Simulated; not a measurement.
# Zn started in the widest void in zincblende SiGe, 65 atoms, charge +2, part 2 of 2

unnamed code, PAW. Earlier steps stand in the parts before.

### 5 HSE06 on the same atoms

in.yaml reads:

```yaml
crystal:
  lattice:
    - [11.079496, 0.000000, 0.000000]
    - [0.000000, 11.079496, 0.000000]
    - [0.000000, 0.000000, 11.079496]
  atoms:
    - { symbol: Si, position: [0.997699, 0.002536, 0.999849] }
    - { symbol: Si, position: [0.000411, 0.998090, 0.499102] }
    - { symbol: Si, position: [0.999714, 0.499539, 0.001024] }
    - { symbol: Si, position: [0.998099, 0.500750, 0.499411] }
    - { symbol: Si, position: [0.499888, 0.000756, 0.001436] }
    - { symbol: Si, position: [0.498900, 0.001398, 0.499981] }
    - { symbol: Si, position: [0.499937, 0.500903, 0.002550] }
    - { symbol: Si, position: [0.503892, 0.495251, 0.490090] }
    - { symbol: Si, position: [0.251681, 0.246571, 0.002939] }
    - { symbol: Si, position: [0.239453, 0.245752, 0.489720] }
    - { symbol: Si, position: [0.241570, 0.759401, 0.003571] }
    - { symbol: Si, position: [0.251779, 0.747829, 0.502059] }
    - { symbol: Si, position: [0.747315, 0.253336, 0.997586] }
    - { symbol: Si, position: [0.752660, 0.246573, 0.501963] }
    - { symbol: Si, position: [0.753637, 0.748228, 0.003917] }
    - { symbol: Si, position: [0.753311, 0.759405, 0.491834] }
    - { symbol: Si, position: [0.248816, 0.998089, 0.250691] }
    - { symbol: Si, position: [0.249702, 0.001400, 0.749177] }
    - { symbol: Si, position: [0.249130, 0.500751, 0.248375] }
    - { symbol: Si, position: [0.239811, 0.495244, 0.754179] }
    - { symbol: Si, position: [0.749569, 0.002539, 0.247977] }
    - { symbol: Si, position: [0.751148, 0.000754, 0.750170] }
    - { symbol: Si, position: [0.750736, 0.499539, 0.250000] }
    - { symbol: Si, position: [0.752271, 0.500908, 0.750216] }
    - { symbol: Si, position: [0.997648, 0.248609, 0.247930] }
    - { symbol: Si, position: [0.998786, 0.249687, 0.748931] }
    - { symbol: Si, position: [0.000326, 0.750820, 0.250594] }
    - { symbol: Si, position: [0.999576, 0.749270, 0.750005] }
    - { symbol: Si, position: [0.498656, 0.249687, 0.249062] }
    - { symbol: Si, position: [0.499778, 0.247243, 0.750061] }
    - { symbol: Si, position: [0.499727, 0.749271, 0.249853] }
    - { symbol: Si, position: [0.504833, 0.761237, 0.755104] }
    - { symbol: Ge, position: [0.124631, 0.123430, 0.126287] }
    - { symbol: Ge, position: [0.123094, 0.124213, 0.624792] }
    - { symbol: Ge, position: [0.123595, 0.625924, 0.125188] }
    - { symbol: Ge, position: [0.123694, 0.624342, 0.624813] }
    - { symbol: Ge, position: [0.625036, 0.127685, 0.123661] }
    - { symbol: Ge, position: [0.625276, 0.123616, 0.625326] }
    - { symbol: Ge, position: [0.625887, 0.625105, 0.126790] }
    - { symbol: Ge, position: [0.638003, 0.631087, 0.619794] }
    - { symbol: Ge, position: [0.374376, 0.375468, 0.125518] }
    - { symbol: Ge, position: [0.368350, 0.360179, 0.618665] }
    - { symbol: Ge, position: [0.375928, 0.875692, 0.126286] }
    - { symbol: Ge, position: [0.374819, 0.876499, 0.625098] }
    - { symbol: Ge, position: [0.873716, 0.374906, 0.124003] }
    - { symbol: Ge, position: [0.875238, 0.375470, 0.624656] }
    - { symbol: Ge, position: [0.876268, 0.876847, 0.126549] }
    - { symbol: Ge, position: [0.876005, 0.875694, 0.626211] }
    - { symbol: Ge, position: [0.374519, 0.124208, 0.373366] }
    - { symbol: Ge, position: [0.375047, 0.123613, 0.875558] }
    - { symbol: Ge, position: [0.374531, 0.624345, 0.373968] }
    - { symbol: Ge, position: [0.369514, 0.631057, 0.888257] }
    - { symbol: Ge, position: [0.876006, 0.123429, 0.374914] }
    - { symbol: Ge, position: [0.873388, 0.127680, 0.875310] }
    - { symbol: Ge, position: [0.874922, 0.625921, 0.373862] }
    - { symbol: Ge, position: [0.876513, 0.625105, 0.876168] }
    - { symbol: Ge, position: [0.119822, 0.378122, 0.370100] }
    - { symbol: Ge, position: [0.121973, 0.367852, 0.881384] }
    - { symbol: Ge, position: [0.126618, 0.872558, 0.376901] }
    - { symbol: Ge, position: [0.120892, 0.879745, 0.872289] }
    - { symbol: Ge, position: [0.631096, 0.367852, 0.372263] }
    - { symbol: Ge, position: [0.621830, 0.378399, 0.872109] }
    - { symbol: Ge, position: [0.622012, 0.879744, 0.371169] }
    - { symbol: Ge, position: [0.632792, 0.878587, 0.883080] }
    - { symbol: Zn, position: [0.442364, 0.556844, 0.692604] }
  symmetry: { detect: false }
kpoints:
  mp_grid: { grid: [1, 1, 1], shift: [0.25, 0.25, 0.25] }
hamiltonian:
  xc: hse06
total_charge: 2
scf:
  occupations: { method: fermi_dirac, width: 0.01 }
output:
  forces: true
  eigenvalues: true
  populations: true
  charged_corrections: { epsilon: 14 }
  eigenstates: { kpoints: [[0.25, 0.25, 0.25]], e_range: [-6.0, 6.0], localisation: true }
```

Started as:

```
$ dft run in.yaml --threads 8 --pin off --max-ram 118750MiB --runs-dir r --events-out ev --progress --plain --backend cuda --devices 0, --max-vram 170GiB
```

Log:

```text
Pseudopotentials: kind: paw
Functional definition: HSE06
  parameter a = 0.25
  parameter omega = 0.11/bohr
  exchange = pbe_x - a*pbe_x_sr(omega) + a*exact_x_sr(omega)
  correlation = pbe_c
Crystal: 65 atoms, lattice volume = 1360.066 Å³
Basis set: ecut = 420 eV, 26745 PW (Γ), exchange–correlation on 150×150×150 points (8 copies of the dense FFT grid, shifted against one another)
Bands: 358, of which v1, the nominal top of the filled ones, is band 293 counted from 1 (292 counted from 0)
Symmetry: 1 space group operations
k-points: 1
Non-local potential: Si, projectors of the file, l = 0: 2, l = 1: 2, l = 2: 2
Non-local potential: Ge, projectors of the file, l = 0: 2, l = 1: 2, l = 2: 3, l = 3: 1
Non-local potential: Zn, projectors of the file, l = 0: 2, l = 1: 2, l = 2: 3, l = 3: 1
PAW form: soft (Blöchl's): semilocal exchange-correlation on the pseudo side does not see the compensation charge
PAW frozen core: Si, regenerated for the run's functional, and the local potential with it (the file was generated under x = pbe(κ = 0.804, μ = 0.2195149727645171), c = pbe(β = 0.06672455060314922))
PAW frozen core: Ge, regenerated for the run's functional, and the local potential with it (the file was generated under x = pbe(κ = 0.804, μ = 0.2195149727645171), c = pbe(β = 0.06672455060314922))
PAW frozen core: Zn, regenerated for the run's functional, and the local potential with it (the file was generated under x = pbe(κ = 0.804, μ = 0.2195149727645171), c = pbe(β = 0.06672455060314922))
PAW one-centre angular grid: Si, 110 points (default); XC on 64 Gauss nodes
PAW one-centre angular grid: Ge, 590 points (default); XC on 64 Gauss nodes
PAW one-centre angular grid: Zn, 590 points (default); XC on 64 Gauss nodes
Initial density: superposition of atomic densities (neutral atoms scaled as one to the charged cell's electrons: chi_scale 0, normalization atom), corrected by the library's trained network
Initial wavefunctions: pseudopotential atomic-orbital guess
Functional: x = pbe(κ = 0.804, μ = 0.2195149727645171), c = pbe(β = 0.06672455060314922), warm-up for x = pbe(κ = 0.804, μ = 0.2195149727645171) + 0.25 (exact − pbe) at short range (hse, ω = 0.20786987370883472 Å⁻¹), c = pbe(β = 0.06672455060314922); HSE06 as pw.x's `hse` composes it (authors' and Libxc's form: `xc: wpbeh`)
SCF iter   1: F=—  HF=-161115.807640 eV  |F-HF|=—  |Δ(HF+E_count)|=         —  Δρ=1.06e-2  dr2=1.34e0  ethr=1.77e-3  ⟨swp⟩=20.0  Hψ=1550  notcnv=1
preconditioner: auto → none  [insulator: Δε(μ)=0.890 eV  Ē_g=8.207 eV  σ=0.010 eV  W_gap=1.00  n_scr=304 (ndim 8)  ℏωp=16.4 eV  f_vac=0.003  D(μ)=0.00/eV (n_scr^D=0)]
iter 2 solved again at ethr=8.83e-6 eV; its pass at ethr=2.28e-4 eV (dr2=5.17e-2 eV) is discarded
SCF iter   2: F=—  HF=-161115.285483 eV  |F-HF|=—  |Δ(HF+E_count)|=   5.22e-1  Δρ=2.30e-3  dr2=5.24e-2  ethr=8.83e-6  ⟨swp⟩=8.0  Hψ=2031  notcnv=0  defer=17
SCF iter   3: F=—  HF=-161115.252477 eV  |F-HF|=—  |Δ(HF+E_count)|=   3.30e-2  Δρ=1.38e-3  dr2=1.64e-2  ethr=8.83e-6  ⟨swp⟩=7.0  Hψ=1063  notcnv=0  defer=3
SCF iter   4: F=—  HF=-161115.251532 eV  |F-HF|=—  |Δ(HF+E_count)|=   9.46e-4  Δρ=4.26e-4  dr2=3.27e-3  ethr=2.80e-6  ⟨swp⟩=7.0  Hψ=1004  notcnv=0  defer=3
SCF iter   5: F=—  HF=-161115.251445 eV  |F-HF|=—  |Δ(HF+E_count)|=   8.72e-5  Δρ=9.72e-5  dr2=1.97e-4  ethr=5.58e-7  ⟨swp⟩=7.0  Hψ=972  notcnv=0  defer=3
SCF iter   6: F=—  HF=-161115.251738 eV  |F-HF|=—  |Δ(HF+E_count)|=   2.93e-4  Δρ=3.79e-5  dr2=1.03e-4  ethr=3.36e-8  ⟨swp⟩=6.0  Hψ=963  notcnv=0  defer=3
SCF iter   7: F=-161115.251736 eV  HF=-161115.251749 eV  |F-HF|=1.31e-5  |Δ(HF+E_count)|=   1.08e-5  Δρ=1.37e-5  dr2=1.43e-5  ethr=1.75e-8  ⟨swp⟩=5.0  Hψ=750  notcnv=0  defer=3
SCF 1 stopped early in 7 iterations: F = -161115.251736 eV  dr2 = 1.43e-5
Initial density: handed on by an earlier stage of this run
Initial wavefunctions: those handed on with the density
Functional: x = pbe(κ = 0.804, μ = 0.2195149727645171) + 0.25 (exact − pbe) at short range (hse, ω = 0.20786987370883472 Å⁻¹), c = pbe(β = 0.06672455060314922); HSE06 as pw.x's `hse` composes it (authors' and Libxc's form: `xc: wpbeh`)
Exchange kernel: α = 0.2500, screened, ω = 0.2079 Å⁻¹, Wigner–Seitz truncation, v(0) = 950.9829 eV·Å³, q-mesh 1×1×1, nearest image of the exchange supercell L = 11.08 Å, pair-density grid 50×50×50, without the augmentation charges, whose exchange is taken in its separable form (sized by the pseudopotential files, 75×75×75 at the most)
Frozen-core exchange: fock
SCF iter   1: F=—  HF=-161159.615322 eV  |F-HF|=—  |Δ(HF+E_count)|=         —  Δρ=9.88e-3  dr2=5.61e-1  ethr=2.43e-8  ⟨swp⟩=14.0  Hψ=2355  notcnv=0
preconditioner: auto → none  [insulator: Δε(μ)=1.414 eV  Ē_g=9.456 eV  σ=0.010 eV  W_gap=1.00  n_scr=304 (ndim 8)  ℏωp=16.4 eV  f_vac=0.003  D(μ)=0.00/eV (n_scr^D=0)]
SCF iter   2: F=—  HF=-161159.226983 eV  |F-HF|=—  |Δ(HF+E_count)|=   3.88e-1  Δρ=2.27e-3  dr2=6.29e-2  ethr=2.43e-8  ⟨swp⟩=6.0  Hψ=1740  notcnv=0
SCF iter   3: F=—  HF=-161159.435048 eV  |F-HF|=—  |Δ(HF+E_count)|=   2.08e-1  Δρ=2.06e-3  dr2=4.59e-2  ethr=2.43e-8  ⟨swp⟩=6.0  Hψ=1788  notcnv=0
SCF iter   4: F=—  HF=-161159.440178 eV  |F-HF|=—  |Δ(HF+E_count)|=   5.13e-3  Δρ=7.85e-4  dr2=7.60e-2  ethr=2.43e-8  ⟨swp⟩=6.0  Hψ=1607  notcnv=0
SCF iter   5: F=—  HF=-161159.427233 eV  |F-HF|=—  |Δ(HF+E_count)|=   1.29e-2  Δρ=4.16e-4  dr2=2.05e-3  ethr=2.43e-8  ⟨swp⟩=6.0  Hψ=1531  notcnv=0
SCF iter   6: F=—  HF=-161159.432344 eV  |F-HF|=—  |Δ(HF+E_count)|=   5.11e-3  Δρ=3.84e-4  dr2=1.50e-3  ethr=2.43e-8  ⟨swp⟩=5.0  Hψ=1322  notcnv=0
SCF iter   7: F=—  HF=-161159.431977 eV  |F-HF|=—  |Δ(HF+E_count)|=   3.68e-4  Δρ=7.07e-5  dr2=1.50e-4  ethr=2.43e-8  ⟨swp⟩=5.0  Hψ=900  notcnv=0
SCF iter   8: F=-161159.431952 eV  HF=-161159.431957 eV  |F-HF|=5.26e-6  |Δ(HF+E_count)|=   1.97e-5  Δρ=1.90e-5  dr2=5.21e-5  ethr=1.81e-8  ⟨swp⟩=4.0  Hψ=724  notcnv=0
SCF 2 stopped early in 8 iterations: F = -161159.431952 eV  dr2 = 5.21e-5
  Residual-converged pass: ⟨swp⟩=4.0  Hψ=1042  notcnv=0  max |occ|·‖R‖ = 5.9e-6 eV (tolerance 6.7e-6 eV)  dr2=5.28e-5  dr2_onsite=9.03e-7  max |Δocc| = 0.0e0
[... from here the SCF cycle lines were not kept, up to the last twenty ...]
hybrid outer 1: dexx = +2.334e-1 eV, tail = 6.34e-4 eV
SCF iter   1: F=—  HF=-161159.437060 eV  |F-HF|=—  |Δ(HF+E_count)|=         —  Δρ=5.55e-5  dr2=5.16e-5  ethr=5.41e-7  ⟨swp⟩=10.0  Hψ=859  notcnv=0
preconditioner: auto → none  [insulator: Δε(μ)=1.445 eV  Ē_g=9.448 eV  σ=0.010 eV  W_gap=1.00  n_scr=304 (ndim 8)  ℏωp=16.4 eV  f_vac=0.004  D(μ)=0.00/eV (n_scr^D=0)]
SCF iter   2: F=—  HF=-161159.437063 eV  |F-HF|=—  |Δ(HF+E_count)|=   3.00e-6  Δρ=1.61e-5  dr2=9.68e-6  ethr=7.60e-9  ⟨swp⟩=4.0  Hψ=999  notcnv=0
SCF iter   3: F=—  HF=-161159.437074 eV  |F-HF|=—  |Δ(HF+E_count)|=   1.10e-5  Δρ=1.24e-5  dr2=4.68e-6  ethr=1.36e-9  ⟨swp⟩=7.0  Hψ=960  notcnv=0  defer=2
SCF iter   4: F=—  HF=-161159.437074 eV  |F-HF|=—  |Δ(HF+E_count)|=   7.23e-7  Δρ=3.58e-6  dr2=1.99e-7  ethr=7.41e-10  ⟨swp⟩=5.0  Hψ=717  notcnv=0
SCF iter   5: F=—  HF=-161159.437074 eV  |F-HF|=—  |Δ(HF+E_count)|=   6.41e-7  Δρ=3.20e-6  dr2=3.75e-7  ethr=2.02e-11  ⟨swp⟩=8.0  Hψ=1338  notcnv=0  defer=2
SCF iter   6: F=-161159.437074 eV  HF=-161159.437074 eV  |F-HF|=9.58e-9  |Δ(HF+E_count)|=   8.32e-8  Δρ=5.08e-7  dr2=1.13e-8  ethr=2.02e-11  ⟨swp⟩=4.0  Hψ=797  notcnv=0
SCF 3 converged in 6 iterations: F = -161159.437074 eV  dr2 = 1.13e-8
  Residual-converged pass: ⟨swp⟩=3.0  Hψ=771  notcnv=0  max |occ|·‖R‖ = 2.4e-6 eV (tolerance 2.5e-6 eV)  dr2=1.19e-8  dr2_onsite=1.61e-9  max |Δocc| = 0.0e0
hybrid outer 2: dexx = +1.555e-5 eV, tail = 1.04e-7 eV, Δε = 3.60e-3 eV (about 6.71e-5 eV left of the loop's levels), ΔF = 4.68e-3 eV/Å (tail 3.87e-4)
NSCF: frozen V_eff on 1 k-points
hybrid SCF converged: 2 outer / 14 inner (+7 warm-up), last move |dexx| = 1.56e-5 eV, tail = 1.04e-7 eV
Stability not checked: this state was not tested for a lower state beside it, because the functional holds exact exchange (a hybrid, or Hartree-Fock), whose exchange loop this test does not read (fock_operator; see scf.lower_state_search)
Free energy (F): -161159.437074 eV
Harris-Foulkes:  -161159.437074 eV  (|F-HF|=9.58e-9)
Internal energy: -161159.437074 eV  (E = F + TS)
E sigma→0 (E₀):  -161159.437074 eV
Fermi energy:    7.710330 eV
--- Per-component energies (eV) ---
  E_band       = -6095.934374
  E_kinetic    = 4948.221412
  E_local      = -86773.589049  (includes V_loc(G=0)·N_el)
  E_nonlocal   = 14860.349880
  E_hartree    = 38226.688959
  E_xc         = -3484.375474
  E_vxc        = -2911.319903  (∫ρ·V_xc dr)
  E_exx        = -1962.202565  (= α·E_x^exact, valence–valence)
  E_paw        = -81798.284961  (= ΣΔE_a)
  E_vpaw       = -8748.570165  (= ΣTr[D̂ρ^β])
  E_aug_tail   = 0.008433  (compensation charges beyond the density's cutoff)
  E_ewald      = -45163.310674
  E_core_change = -12.943012  (= ΣΔE_core)
  E_smearing   = -0.000000  (= −TS)
  E_closure    = -0.000024  (closes the sum)
  E_deformation_potential = 27.266106  (in the stress; not in F)
  Σ components = -161159.437074   (vs F -161159.437074, Δ=2.91e-11)
--- Forces (eV/Å), atoms counted from 1 ---
  atom   1  Si    -0.00233981    -0.00328755    -0.00819443
  atom   2  Si     0.00215807    -0.00149706     0.01709679
  atom   3  Si    -0.00506700    -0.00691805    -0.00364335
  atom   4  Si     0.00052814    -0.00431261    -0.01093042
  atom   5  Si     0.00772041    -0.00841206    -0.00214306
  atom   6  Si    -0.00240893    -0.00798842    -0.01063495
  atom   7  Si    -0.01434659    -0.00616316     0.00157020
  atom   8  Si     0.00414319    -0.03064965    -0.08001153
  atom   9  Si    -0.01509035     0.00865805    -0.01372730
  atom  10  Si     0.03877231     0.01065935     0.03925106
  atom  11  Si     0.02347846    -0.04057724    -0.02326993
  atom  12  Si    -0.01612067     0.00260206    -0.01625383
  atom  13  Si    -0.00250231    -0.00792133    -0.00240427
  atom  14  Si    -0.01386308     0.00853953    -0.01505339
  atom  15  Si    -0.01312425     0.00881266    -0.01325083
  atom  16  Si    -0.02325725    -0.04029426     0.02329556
  atom  17  Si     0.01731138    -0.00159643     0.00218494
  atom  18  Si    -0.01057420    -0.00798936    -0.00237248
  atom  19  Si    -0.01077985    -0.00439592     0.00047071
  atom  20  Si    -0.07991838    -0.03028766     0.00376694
  atom  21  Si    -0.00822585    -0.00327090    -0.00231395
  atom  22  Si    -0.00203628    -0.00838284     0.00781497
  atom  23  Si    -0.00366096    -0.00694623    -0.00516458
  atom  24  Si     0.00158157    -0.00620991    -0.01436827
  atom  25  Si    -0.00593816     0.01370745    -0.00589544
  atom  26  Si    -0.00049248    -0.00784756     0.00518738
  atom  27  Si    -0.00125470    -0.01467705    -0.00110917
  atom  28  Si    -0.00731518     0.01002970    -0.00807939
  atom  29  Si     0.00507190    -0.00785871    -0.00043602
  atom  30  Si    -0.01743329    -0.00559870    -0.01743475
  atom  31  Si    -0.00816973     0.00999880    -0.00726150
  atom  32  Si     0.00802392     0.06170529     0.00819880
  atom  33  Ge     0.00581862     0.00333784     0.00234090
  atom  34  Ge    -0.00311855     0.00770868    -0.01446714
  atom  35  Ge    -0.00029076     0.01311628     0.00652608
  atom  36  Ge    -0.00808055     0.01375728     0.00782436
  atom  37  Ge    -0.00570193    -0.00005392     0.00161739
  atom  38  Ge     0.00868586     0.00809671     0.00217105
  atom  39  Ge     0.00683519     0.00397110     0.00184432
  atom  40  Ge     0.05320773     0.03107129    -0.00441365
  atom  41  Ge     0.00774705    -0.00698574     0.00728508
  atom  42  Ge    -0.00647470    -0.03878820    -0.00786840
  atom  43  Ge    -0.01124366     0.00991330     0.00136843
  atom  44  Ge     0.00832845     0.01145839     0.00826493
  atom  45  Ge     0.00316955     0.00628762     0.00312908
  atom  46  Ge     0.00732907    -0.00692706     0.00783468
  atom  47  Ge     0.00437669    -0.00958971     0.00417373
  atom  48  Ge     0.00150748     0.00987855    -0.01120639
  atom  49  Ge    -0.01430988     0.00763192    -0.00315581
  atom  50  Ge     0.00209609     0.00814200     0.00873232
  atom  51  Ge     0.00773031     0.01384878    -0.00795874
  atom  52  Ge    -0.00394731     0.03203362     0.05351510
  atom  53  Ge     0.00249323     0.00338480     0.00575819
  atom  54  Ge     0.00144316    -0.00000334    -0.00579896
  atom  55  Ge     0.00650875     0.01310129    -0.00007203
  atom  56  Ge     0.00177985     0.00412602     0.00687774
  atom  57  Ge     0.01318186    -0.01169796     0.01321344
  atom  58  Ge     0.01587745     0.02114380    -0.00455624
  atom  59  Ge    -0.00331983     0.01151696    -0.00329349
  atom  60  Ge     0.01416798    -0.01015767     0.01551640
  atom  61  Ge    -0.00426715     0.02113687     0.01564497
  atom  62  Ge     0.02964216    -0.01748812     0.02953656
  atom  63  Ge     0.01556147    -0.01001866     0.01418183
  atom  64  Ge    -0.01835609    -0.00624679    -0.01858117
  atom  65  Zn     0.01679171    -0.00845672     0.01913077
  max |Σ_I F_I| component: 1.21e-4 eV/Å
--- Charged-cell corrections in eV (Makov–Payne, q = +2.000 e, ε = 14.000) ---
  F (periodic)     = -161159.437074  (uncorrected; the corrections below are reported, never added to it)
  E_corr1          = +0.526791  (monopole, q²α_M/2εL)
  F Makov-Payne    = -161158.910283  (F + E_corr1; no measured alignment; for a localised charge, not one spread in a band: unchecked)
--- Band table (eV) ---
  k-point 0: bands = [... 281 lower levels ..., "5.8272", "5.8403", "5.8951", "5.9232", "5.9529", "5.9949", "6.0170", "6.3566", "6.3800", "6.4051", "6.9484", "6.9877", "8.4328", "8.4854", "8.8024", "8.9940", "9.0370", "9.1542", "9.2124", "9.4607", "9.5231", "9.6804", "9.7316", "9.7989", ... 53 higher levels ...]
--- Löwdin populations: 65 sites ---
  site symbol       q [e]
     0     Si      3.8700
     1     Si      3.8702
     2     Si      3.8693
     3     Si      3.8692
     4     Si      3.8681
     5     Si      3.8690
     6     Si      3.8839
     7     Si      4.0377
     8     Si      3.8693
     9     Si      3.8426
    10     Si      3.8439
    11     Si      3.8952
    12     Si      3.8609
    13     Si      3.8693
    14     Si      3.8685
    15     Si      3.8439
    16     Si      3.8702
    17     Si      3.8690
    18     Si      3.8692
    19     Si      4.0375
    20     Si      3.8700
    21     Si      3.8681
    22     Si      3.8693
    23     Si      3.8839
    24     Si      3.8696
    25     Si      3.8694
    26     Si      3.8706
    27     Si      3.8689
    28     Si      3.8694
    29     Si      3.8860
    30     Si      3.8689
    31     Si      4.0366
    32     Ge     14.0232
    33     Ge     14.0197
    34     Ge     14.0222
    35     Ge     14.0287
    36     Ge     14.0219
    37     Ge     14.0221
    38     Ge     14.0218
    39     Ge     14.1510
    40     Ge     14.0226
    41     Ge     14.1516
    42     Ge     14.0212
    43     Ge     14.0303
    44     Ge     14.0226
    45     Ge     14.0226
    46     Ge     14.0228
    47     Ge     14.0212
    48     Ge     14.0197
    49     Ge     14.0221
    50     Ge     14.0287
    51     Ge     14.1510
    52     Ge     14.0232
    53     Ge     14.0219
    54     Ge     14.0222
    55     Ge     14.0218
    56     Ge     14.0211
    57     Ge     13.9998
    58     Ge     14.0184
    59     Ge     14.0222
    60     Ge     13.9998
    61     Ge     14.0683
    62     Ge     14.0222
    63     Ge     13.9984
    64     Zn     10.5928
  spilling = 0.003436 (of n_electrons = 586.000000)
```

Wall time 23 s (1 × NVIDIA GB200 with 8 threads of Arm Neoverse-V2, shared host); peak host memory 4.3 GiB.

Top filled level 6.988 eV, lowest empty level 8.433 eV: 1.45 eV apart at the single k point (¼, ¼, ¼).

Frontier states and how far they spread:

```csv
level (eV),spin,filling,atoms sharing it,main element,its share,largest atom
-0.58,both,2.00,63.2,Si,0.50,–
-0.04,both,2.00,64.0,Si,0.50,–
0.00,both,2.00,64.5,Si,0.50,–
1.45,both,0.00,30.5,Si,0.47,Zn65 (0.12)
1.50,both,0.00,30.3,Si,0.47,Zn65 (0.14)
1.81,both,0.00,62.3,Si,0.56,–
2.01,both,0.00,58.2,Si,0.54,–
```

### 6 Results

This closing draws on all 2 parts.

```
                   level         time  top filled to lowest empty (eV)
      PBEsol, relaxation  4.4 s (GPU)                             0.47
                   HSE06   23 s (GPU)                             1.13
HSE06, at the band's top   23 s (GPU)                             1.45
```

| quantity | value |
| --- | --- |
| relaxation | 5 recorded steps, 0.98 eV gained |
| largest shift | 0.14 Å (Ge42 and others alike) |
| barrier forwards, backwards | 0.21, 0.31 eV |
| jump | Zn by 2.37 Å |
| band iterations | 5 |
| top less start by HSE06 | 0.26 eV |

**What this shows.** The relaxation lowers the energy by 0.98 eV; the largest shift is 0.14 Å (Ge42 and others alike). The PBEsol barrier is 0.21 eV forwards and 0.31 eV back, about 8 times kT at 300 K, without charge corrections. The cell's size and k points aren't converged for it. The top is a first-order saddle. On the same two geometries HSE06 gives 0.26 eV. At the same k points, PBEsol gives a spacing 0.66 eV smaller than the 1.13 eV of HSE06. In a defect cell this spacing can involve defect levels, so it need not be the gap. Spin–orbit coupling is left out, which matters for the band edges of the heavier elements here.
